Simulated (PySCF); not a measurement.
# CH8GeN2: core binding energies at several levels of theory

Aim: compute the core binding energies of CH8GeN2 (`C[NH][GeH2][NH2]`) at several levels, and see how far they spread and what each costs.

The runs use PySCF 2.14.0, with density-fitted response routines of our own; the level of theory stands in each step. All values are computed, except where a source is named. Atoms count from 0, in the outputs and in this text.

### 1 Starting geometry

12 atoms, charge 0, multiplicity 1; geometry from: GFN2-xTB. The atoms were then displaced at random by about 0.01 Å, so the start is not that level's minimum.

Bonds of the start (Å): C0–N1 1.43, N1–Ge2 1.79, Ge2–N3 1.85, C0–H4 1.11, C0–H5 1.07, C0–H6 1.12, N1–H7 1.01, Ge2–H8 1.54, Ge2–H9 1.49, N3–H10 0.97, N3–H11 1.01.

### 2 Relaxing the molecule at PBE0-D3(BJ)/def2-SVP

What the job is given:

```
{"job": {"xc": "PBE0", "basis": "def2-SVP", "d3": "d3bj", "grid": 1, "shake": 0.01, "kind": "geom"}, "charge": 0, "multiplicity": 1}
C     -1.680530     0.084280    -0.496670
N     -0.886910    -0.303490     0.622030
Ge     0.859740    -0.653990     0.426530
N      1.802690     0.728240    -0.369350
H     -2.751800    -0.134490    -0.315430
H     -1.380700    -0.441430    -1.381140
H     -1.612820     1.176410    -0.728840
H     -1.146320     0.185550     1.463100
H      1.346230    -1.022540     1.840050
H      1.010320    -1.791550    -0.519440
H      2.699210     0.529560    -0.673400
H      1.780590     1.615180     0.123520
```

Launch:

```bash
$ OMP_NUM_THREADS=1 python probes_run.py task.json out
```

One launch serves the whole session: the jobs run in the order shown.

The log of the run:

```text
step   0  E = -2228.61846103  max force = 0.053678
step   1  E = -2228.62347747  max force = 0.014843
step   2  E = -2228.62398687  max force = 0.003807
step   3  E = -2228.62404596  max force = 0.001409
step   4  E = -2228.62408077  max force = 0.001589
step   5  E = -2228.62411324  max force = 0.001770
step   6  E = -2228.62413063  max force = 0.001019
step   7  E = -2228.62414147  max force = 0.000591
step   8  E = -2228.62415082  max force = 0.000683
step   9  E = -2228.62415764  max force = 0.000616
step  10  E = -2228.62416027  max force = 0.000368
optimisation converged
```

Wall time 91 s (1 thread of Arm Neoverse N1, shared host).

The steps of the relaxation:

| step | energy from step 0 (eV) | largest force component (eV/Å) |
| --- | --- | --- |
| 0 | 0.0000 | 2.7602 |
| 1 | -0.1365 | 0.7633 |
| 2 | -0.1504 | 0.1958 |
| 3 | -0.1520 | 0.0725 |
| 4 | -0.1529 | 0.0817 |
| 5 | -0.1538 | 0.0910 |
| 6 | -0.1543 | 0.0524 |
| 7 | -0.1546 | 0.0304 |
| 8 | -0.1548 | 0.0351 |
| 9 | -0.1550 | 0.0317 |
| 10 | -0.1551 | 0.0189 |

Close pairs (by a distance rule), those that changed most:

| bond | before (Å) | after (Å) | change (Å) |
| --- | --- | --- | --- |
| Ge2–H9 | 1.487 | 1.540 | +0.053 |
| N3–H10 | 0.967 | 1.017 | +0.049 |
| N1–Ge2 | 1.792 | 1.823 | +0.031 |
| C0–H5 | 1.072 | 1.102 | +0.031 |
| C0–N1 | 1.425 | 1.443 | +0.018 |
| Ge2–N3 | 1.853 | 1.839 | -0.014 |
| C0–H6 | 1.119 | 1.108 | -0.011 |
| N1–H7 | 1.007 | 1.014 | +0.007 |

The next job starts from the end point, and lists it.

| at the end point | value |
| --- | --- |
| point group (found at 0.08 Å tolerance) | C1 |
| rotational constants (GHz, main isotopes) | 8.114, 3.184, 2.533 |
| dipole moment (D) | 1.37 |

### 3 Core holes by ΔSCF: SCAN, X2C

What the job is given:

```
{"job": {"kind": "xps"}, "charge": 0, "multiplicity": 1}
C     -1.584303     0.053285    -0.631834
N     -0.795779    -0.413419     0.482834
Ge     0.991339    -0.735903     0.319951
N      1.843299     0.684033    -0.479640
H     -2.660293    -0.104361    -0.445619
H     -1.334061    -0.526186    -1.535704
H     -1.438394     1.120659    -0.890884
H     -1.086696    -0.031753     1.376094
H      1.463012    -1.062835     1.755861
H      1.222861    -1.912324    -0.646557
H      2.707488     0.452779    -0.962364
H      2.001642     1.500900     0.103630
```

Method: delta-SCF UKS SCAN, pcX-2 on the ionised atom, pcseg-1 elsewhere, spin-free X2C.

The log of the run:

```text
ground state, core basis on atom 0 (C), 140 functions
  cycle   1  E = -2246.27968365  |g| = 6.11e-01
  cycle   2  E = -2246.10632507  |g| = 1.03e+00
  cycle   3  E = -2246.36295706  |g| = 7.68e-02
  cycle   4  E = -2246.36461404  |g| = 2.81e-02
  cycle   5  E = -2246.36475572  |g| = 1.23e-02
  cycle   6  E = -2246.36478960  |g| = 4.10e-03
  cycle   7  E = -2246.36479478  |g| = 1.96e-03
  cycle   8  E = -2246.36479444  |g| = 1.96e-04
  E(ground) = -2246.50486759 Eh
hole in C 1s of atom 0
  cycle   1  E = -2235.10681012  |g| = 1.50e+00
  cycle   2  E = -2233.49721632  |g| = 2.24e+00
  cycle   3  E = -2235.43997488  |g| = 6.66e-01
  cycle   4  E = -2235.57588920  |g| = 4.35e-01
  cycle   5  E = -2235.65756257  |g| = 8.57e-02
  cycle   6  E = -2235.66062074  |g| = 2.03e-02
  cycle   7  E = -2235.66084937  |g| = 8.26e-03
  cycle   8  E = -2235.66088910  |g| = 4.65e-03
  cycle   9  E = -2235.66090149  |g| = 2.37e-03
  cycle  10  E = -2235.66090684  |g| = 8.31e-04
  cycle  11  E = -2235.66090786  |g| = 1.83e-04
  E(ion) = -2235.80033067 Eh   <S^2> = 0.7708   hole on atom = 1.000   binding energy = 291.285 eV
ground state, core basis on atom 1 (N), 140 functions
  cycle   1  E = -2246.38078014  |g| = 7.44e-02
  cycle   2  E = -2246.38076017  |g| = 2.35e-02
  cycle   3  E = -2246.38072234  |g| = 2.73e-02
  cycle   4  E = -2246.38087288  |g| = 4.94e-03
  cycle   5  E = -2246.38088240  |g| = 8.47e-04
  cycle   6  E = -2246.38087979  |g| = 1.92e-04
  E(ground) = -2246.51924016 Eh
hole in N 1s of atom 1
  cycle   1  E = -2230.81830153  |g| = 1.87e+00
  cycle   2  E = -2229.83940792  |g| = 2.24e+00
  cycle   3  E = -2231.42041882  |g| = 5.19e-01
  cycle   4  E = -2231.45295004  |g| = 4.01e-01
  cycle   5  E = -2231.52978498  |g| = 8.48e-02
  cycle   6  E = -2231.53305025  |g| = 8.55e-03
  cycle   7  E = -2231.53308995  |g| = 3.54e-03
  cycle   8  E = -2231.53309769  |g| = 1.67e-03
  cycle   9  E = -2231.53310010  |g| = 6.08e-04
  cycle  10  E = -2231.53309950  |g| = 1.46e-04
  E(ion) = -2231.67069636 Eh   <S^2> = 0.7663   hole on atom = 1.000   binding energy = 404.049 eV
ground state, core basis on atom 3 (N), 140 functions
  cycle   1  E = -2246.38063779  |g| = 7.42e-02
  cycle   2  E = -2246.38061431  |g| = 2.35e-02
  cycle   3  E = -2246.38049857  |g| = 3.30e-02
  cycle   4  E = -2246.38073331  |g| = 3.90e-03
  cycle   5  E = -2246.38073734  |g| = 9.51e-04
  cycle   6  E = -2246.38073661  |g| = 2.45e-04
  E(ground) = -2246.51926661 Eh
hole in N 1s of atom 3
  cycle   1  E = -2230.81904541  |g| = 1.86e+00
  cycle   2  E = -2229.50605190  |g| = 2.31e+00
  cycle   3  E = -2231.26628987  |g| = 7.43e-01
  cycle   4  E = -2231.39802839  |g| = 5.14e-01
  cycle   5  E = -2231.52277998  |g| = 9.94e-02
  cycle   6  E = -2231.52719392  |g| = 1.48e-02
  cycle   7  E = -2231.52730991  |g| = 5.58e-03
  cycle   8  E = -2231.52732577  |g| = 1.70e-03
  cycle   9  E = -2231.52733155  |g| = 7.01e-04
  cycle  10  E = -2231.52733219  |g| = 3.37e-04
  E(ion) = -2231.66547279 Eh   <S^2> = 0.7663   hole on atom = 1.000   binding energy = 404.192 eV
```

Wall time 32 s (1 thread of Arm Neoverse N1, shared host).

Binding energies by hole, beside the orbital energy of the ground state; the difference holds orbital relaxation and, for a density functional, its self-interaction error:

| hole | stands for | environment | ΔSCF (eV) | −ε (eV) | ⟨S²⟩ |
| --- | --- | --- | --- | --- | --- |
| C1s on C0 | C0 | methyl carbon bonded to N | 291.29 | 274.0 | 0.771 |
| N1s on N1 | N1 | nitrogen bonded to C, Ge, H | 404.05 | 385.3 | 0.766 |
| N1s on N3 | N3 | nitrogen bonded to Ge, 2 H | 404.19 | 385.3 | 0.766 |

### 4 X-ray photoelectron lines: B3LYP, X2C

The job, as its differences from that of step 3:

```diff
@@ -1,2 +1,2 @@
-{"job": {"kind": "xps"}, "charge": 0, "multiplicity": 1}
+{"job": {"kind": "xps", "xc": "B3LYP"}, "charge": 0, "multiplicity": 1}
 C     -1.584303     0.053285    -0.631834
```

Method: delta-SCF UKS B3LYP, pcX-2 on the ionised atom, pcseg-1 elsewhere, spin-free X2C.

The log of the run:

```text
ground state, core basis on atom 0 (C), 140 functions
  cycle   1  E = -2246.46438526  |g| = 5.43e-01
  cycle   2  E = -2246.36623417  |g| = 8.45e-01
  cycle   3  E = -2246.53098398  |g| = 5.19e-02
  cycle   4  E = -2246.53155569  |g| = 2.16e-02
  cycle   5  E = -2246.53164669  |g| = 6.78e-03
  cycle   6  E = -2246.53165405  |g| = 2.39e-03
  cycle   7  E = -2246.53165649  |g| = 4.04e-04
  E(ground) = -2246.53554169 Eh
hole in C 1s of atom 0
  cycle   1  E = -2235.27724284  |g| = 1.51e+00
  cycle   2  E = -2234.63478074  |g| = 1.81e+00
  cycle   3  E = -2235.78571947  |g| = 2.97e-01
  cycle   4  E = -2235.81171933  |g| = 1.66e-01
  cycle   5  E = -2235.82309537  |g| = 4.68e-02
  cycle   6  E = -2235.82407245  |g| = 5.52e-03
  cycle   7  E = -2235.82409140  |g| = 1.72e-03
  cycle   8  E = -2235.82409773  |g| = 6.70e-04
  cycle   9  E = -2235.82409798  |g| = 2.12e-04
  E(ion) = -2235.82794757 Eh   <S^2> = 0.7603   hole on atom = 1.000   binding energy = 291.368 eV
ground state, core basis on atom 1 (N), 140 functions
  cycle   1  E = -2246.54639881  |g| = 5.36e-02
  cycle   2  E = -2246.54631210  |g| = 2.80e-02
  cycle   3  E = -2246.54631210  |g| = 2.80e-02
  cycle   4  E = -2246.54647119  |g| = 2.06e-03
  cycle   5  E = -2246.54647093  |g| = 4.97e-04
  E(ground) = -2246.55009309 Eh
hole in N 1s of atom 1
  cycle   1  E = -2230.99439411  |g| = 1.88e+00
  cycle   2  E = -2230.35821518  |g| = 2.10e+00
  cycle   3  E = -2231.65908888  |g| = 3.39e-01
  cycle   4  E = -2231.68635395  |g| = 1.79e-01
  cycle   5  E = -2231.69981565  |g| = 4.80e-02
  cycle   6  E = -2231.70080032  |g| = 5.08e-03
  cycle   7  E = -2231.70081376  |g| = 2.22e-03
  cycle   8  E = -2231.70081511  |g| = 6.74e-04
  cycle   9  E = -2231.70081586  |g| = 2.29e-04
  E(ion) = -2231.70432859 Eh   <S^2> = 0.7593   hole on atom = 1.000   binding energy = 403.974 eV
ground state, core basis on atom 3 (N), 140 functions
  cycle   1  E = -2246.54681905  |g| = 5.52e-02
  cycle   2  E = -2246.54670222  |g| = 3.28e-02
  cycle   3  E = -2246.54675063  |g| = 2.91e-02
  cycle   4  E = -2246.54693327  |g| = 1.89e-03
  cycle   5  E = -2246.54693256  |g| = 4.03e-04
  E(ground) = -2246.55058727 Eh
hole in N 1s of atom 3
  cycle   1  E = -2230.99522333  |g| = 1.87e+00
  cycle   2  E = -2230.33035377  |g| = 2.09e+00
  cycle   3  E = -2231.60796085  |g| = 4.54e-01
  cycle   4  E = -2231.62101641  |g| = 3.94e-01
  cycle   5  E = -2231.69380165  |g| = 4.62e-02
  cycle   6  E = -2231.69474320  |g| = 5.21e-03
  cycle   7  E = -2231.69475778  |g| = 1.56e-03
  cycle   8  E = -2231.69475821  |g| = 6.20e-04
  cycle   9  E = -2231.69475859  |g| = 1.71e-04
  E(ion) = -2231.69837248 Eh   <S^2> = 0.7595   hole on atom = 1.000   binding energy = 404.149 eV
```

Wall time 39 s (1 thread of Arm Neoverse N1, shared host).

Binding energies by hole, beside the orbital energy of the ground state; the difference holds orbital relaxation and, for a density functional, its self-interaction error:

| hole | stands for | environment | ΔSCF (eV) | −ε (eV) | ⟨S²⟩ |
| --- | --- | --- | --- | --- | --- |
| C1s on C0 | C0 | methyl carbon bonded to N | 291.37 | 277.3 | 0.760 |
| N1s on N1 | N1 | nitrogen bonded to C, Ge, H | 403.97 | 389.1 | 0.759 |
| N1s on N3 | N3 | nitrogen bonded to Ge, 2 H | 404.15 | 389.1 | 0.760 |

### 5 Core-electron binding energies: PBE0, X2C

The job, as its differences from that of step 4:

```diff
@@ -1,2 +1,2 @@
-{"job": {"kind": "xps", "xc": "B3LYP"}, "charge": 0, "multiplicity": 1}
+{"job": {"kind": "xps", "xc": "PBE0"}, "charge": 0, "multiplicity": 1}
 C     -1.584303     0.053285    -0.631834
```

Level: delta-SCF UKS PBE0, pcX-2 on the ionised atom, pcseg-1 elsewhere, spin-free X2C.

The log of the run:

```text
ground state, core basis on atom 0 (C), 140 functions
  cycle   1  E = -2245.97894162  |g| = 4.72e-01
  cycle   2  E = -2245.92927908  |g| = 6.62e-01
  cycle   3  E = -2246.02957081  |g| = 4.16e-02
  cycle   4  E = -2246.02993383  |g| = 1.55e-02
  cycle   5  E = -2246.02998523  |g| = 5.07e-03
  cycle   6  E = -2246.02999224  |g| = 1.47e-03
  cycle   7  E = -2246.02999040  |g| = 3.76e-04
  E(ground) = -2246.03315655 Eh
hole in C 1s of atom 0
  cycle   1  E = -2234.79839448  |g| = 1.51e+00
  cycle   2  E = -2234.38871532  |g| = 1.63e+00
  cycle   3  E = -2235.31608056  |g| = 2.59e-01
  cycle   4  E = -2235.34179239  |g| = 7.06e-02
  cycle   5  E = -2235.34345759  |g| = 3.63e-02
  cycle   6  E = -2235.34404598  |g| = 5.03e-03
  cycle   7  E = -2235.34406419  |g| = 2.22e-03
  cycle   8  E = -2235.34406690  |g| = 1.42e-03
  cycle   9  E = -2235.34406960  |g| = 4.26e-04
  E(ion) = -2235.34720520 Eh   <S^2> = 0.7635   hole on atom = 1.000   binding energy = 290.780 eV
ground state, core basis on atom 1 (N), 140 functions
  cycle   1  E = -2246.04549010  |g| = 7.35e-02
  cycle   2  E = -2246.04544269  |g| = 2.58e-02
  cycle   3  E = -2246.04540077  |g| = 2.97e-02
  cycle   4  E = -2246.04557794  |g| = 2.51e-03
  cycle   5  E = -2246.04557996  |g| = 3.72e-04
  E(ground) = -2246.04848230 Eh
hole in N 1s of atom 1
  cycle   1  E = -2230.50786381  |g| = 1.88e+00
  cycle   2  E = -2230.02790441  |g| = 1.98e+00
  cycle   3  E = -2231.18058403  |g| = 3.12e-01
  cycle   4  E = -2231.20778558  |g| = 1.34e-01
  cycle   5  E = -2231.21512705  |g| = 4.07e-02
  cycle   6  E = -2231.21584085  |g| = 4.34e-03
  cycle   7  E = -2231.21585022  |g| = 2.05e-03
  cycle   8  E = -2231.21585401  |g| = 7.08e-04
  cycle   9  E = -2231.21585398  |g| = 2.10e-04
  E(ion) = -2231.21865181 Eh   <S^2> = 0.7614   hole on atom = 1.000   binding energy = 403.540 eV
ground state, core basis on atom 3 (N), 140 functions
  cycle   1  E = -2246.04536214  |g| = 7.64e-02
  cycle   2  E = -2246.04517517  |g| = 4.17e-02
  cycle   3  E = -2246.04527106  |g| = 3.60e-02
  cycle   4  E = -2246.04555534  |g| = 1.97e-03
  cycle   5  E = -2246.04555654  |g| = 5.70e-04
  cycle   6  E = -2246.04555660  |g| = 1.05e-04
  E(ground) = -2246.04851546 Eh
hole in N 1s of atom 3
  cycle   1  E = -2230.50961698  |g| = 1.87e+00
  cycle   2  E = -2230.05580047  |g| = 1.94e+00
  cycle   3  E = -2231.15331328  |g| = 3.78e-01
  cycle   4  E = -2231.17109149  |g| = 2.92e-01
  cycle   5  E = -2231.21054606  |g| = 3.54e-02
  cycle   6  E = -2231.21108965  |g| = 4.41e-03
  cycle   7  E = -2231.21110272  |g| = 1.55e-03
  cycle   8  E = -2231.21110373  |g| = 6.05e-04
  cycle   9  E = -2231.21110284  |g| = 1.43e-04
  E(ion) = -2231.21402682 Eh   <S^2> = 0.7616   hole on atom = 1.000   binding energy = 403.667 eV
```

It took 38 s on 1 thread of Arm Neoverse N1, shared host.

The holes in one table. −ε is the ground-state orbital energy:

| hole | stands for | environment | ΔSCF (eV) | −ε (eV) | ⟨S²⟩ |
| --- | --- | --- | --- | --- | --- |
| C1s on C0 | C0 | methyl carbon bonded to N | 290.78 | 278.7 | 0.764 |
| N1s on N1 | N1 | nitrogen bonded to C, Ge, H | 403.54 | 390.9 | 0.761 |
| N1s on N3 | N3 | nitrogen bonded to Ge, 2 H | 403.67 | 390.9 | 0.762 |

### 6 X-ray photoelectron lines: PBE, X2C

The job, as its differences from that of step 5:

```diff
@@ -1,2 +1,2 @@
-{"job": {"kind": "xps", "xc": "PBE0"}, "charge": 0, "multiplicity": 1}
+{"job": {"kind": "xps", "xc": "PBE"}, "charge": 0, "multiplicity": 1}
 C     -1.584303     0.053285    -0.631834
```

With the program's defaults for keys left out, this is: delta-SCF UKS PBE, pcX-2 on the ionised atom, pcseg-1 elsewhere, spin-free X2C.

The log of the run:

```text
ground state, core basis on atom 0 (C), 140 functions
  cycle   1  E = -2245.87487081  |g| = 6.33e-01
  cycle   2  E = -2245.57260835  |g| = 1.27e+00
  cycle   3  E = -2245.96646119  |g| = 1.02e-01
  cycle   4  E = -2245.96893607  |g| = 4.79e-02
  cycle   5  E = -2245.96936764  |g| = 1.60e-02
  cycle   6  E = -2245.96941738  |g| = 7.72e-03
  cycle   7  E = -2245.96943197  |g| = 7.50e-04
  cycle   8  E = -2245.96942923  |g| = 1.53e-04
  E(ground) = -2245.97376562 Eh
hole in C 1s of atom 0
  cycle   1  E = -2234.74995660  |g| = 1.52e+00
  cycle   2  E = -2231.94536413  |g| = 2.62e+00
  cycle   3  E = -2234.72697415  |g| = 1.07e+00
  cycle   4  E = -2235.21174325  |g| = 4.58e-01
  cycle   5  E = -2235.28980553  |g| = 1.37e-01
  cycle   6  E = -2235.29618927  |g| = 5.81e-02
  cycle   7  E = -2235.29762640  |g| = 1.43e-02
  cycle   8  E = -2235.29772249  |g| = 3.50e-03
  cycle   9  E = -2235.29772851  |g| = 6.68e-04
  cycle  10  E = -2235.29772910  |g| = 1.83e-04
  E(ion) = -2235.30203565 Eh   <S^2> = 0.7610   hole on atom = 1.000   binding energy = 290.393 eV
ground state, core basis on atom 1 (N), 140 functions
  cycle   1  E = -2245.98418433  |g| = 9.14e-02
  cycle   2  E = -2245.98387904  |g| = 4.44e-02
  cycle   3  E = -2245.98338755  |g| = 6.57e-02
  cycle   4  E = -2245.98428695  |g| = 4.98e-03
  cycle   5  E = -2245.98429139  |g| = 1.28e-03
  cycle   6  E = -2245.98429232  |g| = 3.16e-04
  E(ground) = -2245.98830424 Eh
hole in N 1s of atom 1
  cycle   1  E = -2230.45672722  |g| = 1.89e+00
  cycle   2  E = -2227.78085911  |g| = 2.86e+00
  cycle   3  E = -2230.79217942  |g| = 8.82e-01
  cycle   4  E = -2231.00936849  |g| = 5.79e-01
  cycle   5  E = -2231.15476309  |g| = 1.53e-01
  cycle   6  E = -2231.16578799  |g| = 2.05e-02
  cycle   7  E = -2231.16598608  |g| = 6.61e-03
  cycle   8  E = -2231.16601409  |g| = 1.46e-03
  cycle   9  E = -2231.16601343  |g| = 3.26e-04
  E(ion) = -2231.16988609 Eh   <S^2> = 0.7592   hole on atom = 1.000   binding energy = 403.230 eV
ground state, core basis on atom 3 (N), 140 functions
  cycle   1  E = -2245.98451673  |g| = 9.24e-02
  cycle   2  E = -2245.98406902  |g| = 5.25e-02
  cycle   3  E = -2245.98356415  |g| = 7.03e-02
  cycle   4  E = -2245.98467522  |g| = 4.21e-03
  cycle   5  E = -2245.98467881  |g| = 1.25e-03
  cycle   6  E = -2245.98467851  |g| = 3.44e-04
  E(ground) = -2245.98874035 Eh
hole in N 1s of atom 3
  cycle   1  E = -2230.46011744  |g| = 1.88e+00
  cycle   2  E = -2228.23904947  |g| = 2.64e+00
  cycle   3  E = -2230.74495562  |g| = 9.32e-01
  cycle   4  E = -2231.00521423  |g| = 5.85e-01
  cycle   5  E = -2231.15272912  |g| = 1.53e-01
  cycle   6  E = -2231.16298713  |g| = 2.75e-02
  cycle   7  E = -2231.16336225  |g| = 1.06e-02
  cycle   8  E = -2231.16342032  |g| = 2.45e-03
  cycle   9  E = -2231.16342257  |g| = 7.99e-04
  cycle  10  E = -2231.16342358  |g| = 1.87e-04
  E(ion) = -2231.16742492 Eh   <S^2> = 0.7595   hole on atom = 1.000   binding energy = 403.309 eV
```

Wall time 20 s (1 thread of Arm Neoverse N1, shared host).

Binding energies by hole, beside the orbital energy of the ground state; the difference holds orbital relaxation and, for a density functional, its self-interaction error:

| hole | stands for | environment | ΔSCF (eV) | −ε (eV) | ⟨S²⟩ |
| --- | --- | --- | --- | --- | --- |
| C1s on C0 | C0 | methyl carbon bonded to N | 290.39 | 269.4 | 0.761 |
| N1s on N1 | N1 | nitrogen bonded to C, Ge, H | 403.23 | 380.1 | 0.759 |
| N1s on N3 | N3 | nitrogen bonded to Ge, 2 H | 403.31 | 380.0 | 0.759 |

### 7 Core holes by ΔSCF: HF, X2C

The job, as its differences from that of step 6:

```diff
@@ -1,2 +1,2 @@
-{"job": {"kind": "xps", "xc": "PBE"}, "charge": 0, "multiplicity": 1}
+{"job": {"kind": "xps", "xc": "HF"}, "charge": 0, "multiplicity": 1}
 C     -1.584303     0.053285    -0.631834
```

Method: delta-SCF UKS HF, pcX-2 on the ionised atom, pcseg-1 elsewhere, spin-free X2C.

The log of the run:

```text
ground state, core basis on atom 0 (C), 140 functions
  cycle   1  E = -2243.75138918  |g| = 3.59e-01
  cycle   2  E = -2243.79058626  |g| = 1.15e-01
  cycle   3  E = -2243.79408282  |g| = 4.88e-02
  cycle   4  E = -2243.79471577  |g| = 7.70e-03
  cycle   5  E = -2243.79473830  |g| = 2.01e-03
  cycle   6  E = -2243.79474069  |g| = 7.21e-04
  cycle   7  E = -2243.79474110  |g| = 2.46e-04
  E(ground) = -2243.79474110 Eh
hole in C 1s of atom 0
  cycle   1  E = -2232.54778395  |g| = 1.49e+00
  cycle   2  E = -2232.90406093  |g| = 7.53e-01
  cycle   3  E = -2233.08746770  |g| = 1.06e-01
  cycle   4  E = -2233.09219367  |g| = 2.43e-02
  cycle   5  E = -2233.09278523  |g| = 1.64e-02
  cycle   6  E = -2233.09323084  |g| = 9.45e-03
  cycle   7  E = -2233.09347126  |g| = 2.73e-03
  cycle   8  E = -2233.09348872  |g| = 8.26e-04
  cycle   9  E = -2233.09348957  |g| = 3.34e-04
  E(ion) = -2233.09348957 Eh   <S^2> = 0.7899   hole on atom = 1.000   binding energy = 291.196 eV
ground state, core basis on atom 1 (N), 140 functions
  cycle   1  E = -2243.81269862  |g| = 3.41e-02
  cycle   2  E = -2243.81284219  |g| = 6.52e-03
  cycle   3  E = -2243.81285132  |g| = 3.39e-03
  cycle   4  E = -2243.81285384  |g| = 5.77e-04
  cycle   5  E = -2243.81285401  |g| = 2.00e-04
  E(ground) = -2243.81285401 Eh
hole in N 1s of atom 1
  cycle   1  E = -2228.27598812  |g| = 1.85e+00
  cycle   2  E = -2228.67462105  |g| = 1.06e+00
  cycle   3  E = -2228.97651970  |g| = 1.15e-01
  cycle   4  E = -2228.98120044  |g| = 2.32e-02
  cycle   5  E = -2228.98169656  |g| = 1.41e-02
  cycle   6  E = -2228.98194587  |g| = 6.92e-03
  cycle   7  E = -2228.98202553  |g| = 2.18e-03
  cycle   8  E = -2228.98203272  |g| = 7.39e-04
  cycle   9  E = -2228.98203345  |g| = 2.69e-04
  E(ion) = -2228.98203345 Eh   <S^2> = 0.7782   hole on atom = 1.000   binding energy = 403.567 eV
ground state, core basis on atom 3 (N), 140 functions
  cycle   1  E = -2243.81136840  |g| = 3.93e-02
  cycle   2  E = -2243.81157812  |g| = 1.42e-02
  cycle   3  E = -2243.81161737  |g| = 5.33e-03
  cycle   4  E = -2243.81162445  |g| = 6.90e-04
  cycle   5  E = -2243.81162475  |g| = 2.23e-04
  E(ground) = -2243.81162475 Eh
hole in N 1s of atom 3
  cycle   1  E = -2228.27016331  |g| = 1.84e+00
  cycle   2  E = -2228.68252183  |g| = 1.03e+00
  cycle   3  E = -2228.96345614  |g| = 1.09e-01
  cycle   4  E = -2228.96763822  |g| = 2.49e-02
  cycle   5  E = -2228.96813371  |g| = 1.56e-02
  cycle   6  E = -2228.96843653  |g| = 6.91e-03
  cycle   7  E = -2228.96852432  |g| = 2.06e-03
  cycle   8  E = -2228.96853227  |g| = 5.87e-04
  cycle   9  E = -2228.96853286  |g| = 2.51e-04
  E(ion) = -2228.96853286 Eh   <S^2> = 0.7783   hole on atom = 1.000   binding energy = 403.901 eV
```

It took 22 s on 1 thread of Arm Neoverse N1, shared host.

Binding energies by hole, beside the orbital energy of the ground state; the difference holds orbital relaxation and, for a density functional, its self-interaction error:

| hole | stands for | environment | ΔSCF (eV) | −ε (eV) | ⟨S²⟩ |
| --- | --- | --- | --- | --- | --- |
| C1s on C0 | C0 | methyl carbon bonded to N | 291.20 | 306.0 | 0.790 |
| N1s on N1 | N1 | nitrogen bonded to C, Ge, H | 403.57 | 422.8 | 0.778 |
| N1s on N3 | N3 | nitrogen bonded to Ge, 2 H | 403.90 | 422.9 | 0.778 |

(Continued in part 2 of 2.)
